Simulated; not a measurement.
**Ga2H4O: two torsions**

Method: RKS PBE0-D4/def2-SVP; program: unnamed code.

**1. The system as given**

SMILES `[OH][GaH][GaH2]`, 7 atoms, charge 0, spin multiplicity 1.

Atoms are counted from 1 here; the program's logs count them from 0.

Bond lengths: O1–Ga2 1.819 Å, O1–H4 0.975 Å, Ga2–Ga3 2.466 Å, Ga2–H5 1.595 Å, Ga3–H6 1.589 Å, Ga3–H7 1.589 Å. Angles: Ga2–O1–H4 112.0°, O1–Ga2–Ga3 112.1°, O1–Ga2–H5 114.5°, Ga3–Ga2–H5 133.5°, Ga2–Ga3–H6 121.8°, Ga2–Ga3–H7 121.7°, H6–Ga3–H7 116.5°.

As a file:

```xyz
7
charge 0, multiplicity 1
O    -1.8241   -0.8577   -0.1714
Ga   -0.5036    0.3055   -0.6322
Ga    1.4827    0.0712    0.8105
H    -2.6108   -0.7617   -0.7397
H    -0.8595    1.2546   -1.8635
H     2.6684   -0.9221    0.4462
H     1.6469    0.9102    2.1501
```

This geometry comes from a loose relaxation at PBE in a small basis, which is not shown.

**3. Setting up the map**

First coordinate, dihedral O1–Ga2–Ga3–H6: 10 values from −180 to 144 °, periodic. Second coordinate, dihedral H4–O1–Ga2–Ga3: 10 values from −180 to 144 °, periodic.

Energies count from the relaxed molecule at the same level. Points are written as (first, second).

(The set-up runs are not shown.)

**4. Grid point (108°, 108°)**

Contents of input.yaml:

```yaml
crystal:
  periodic: [false, false, false]
  atoms:
    - { symbol: O, position_ang: [-1.821071, -0.961888, -0.558809] }
    - { symbol: Ga, position_ang: [-0.365409, 0.064131, -0.801206] }
    - { symbol: Ga, position_ang: [1.379462, 0.0176, 0.930099] }
    - { symbol: H, position_ang: [-2.655879, -0.534223, -0.340833] }
    - { symbol: H, position_ang: [-0.624635, 1.037635, -2.023121] }
    - { symbol: H, position_ang: [2.651973, -0.753697, 0.405884] }
    - { symbol: H, position_ang: [1.357901, 0.618399, 2.381823] }
basis:
  gaussian: { orbitals: def2-SVP }
hamiltonian:
  xc: pbe0
  dispersion: d4
output:
  forces: true
relax:
  f_tol: 0.02
  max_steps: 50
  escape_saddle: false
  constraints: [{ sites: [0, 1, 2, 5] }, { sites: [3, 0, 1, 2] }]
scf:
  lower_state_search: "off"
```

Command:

```sh
> dft run input.yaml --threads 1 --pin off --max-ram 2560MiB --backend cpu --events-out ev --progress --plain --runs-dir out
```

Q: Estimate wall time and peak memory on 1 thread of Arm Neoverse V1, shared host.

About 21 s, with a peak of 0.2 GiB.
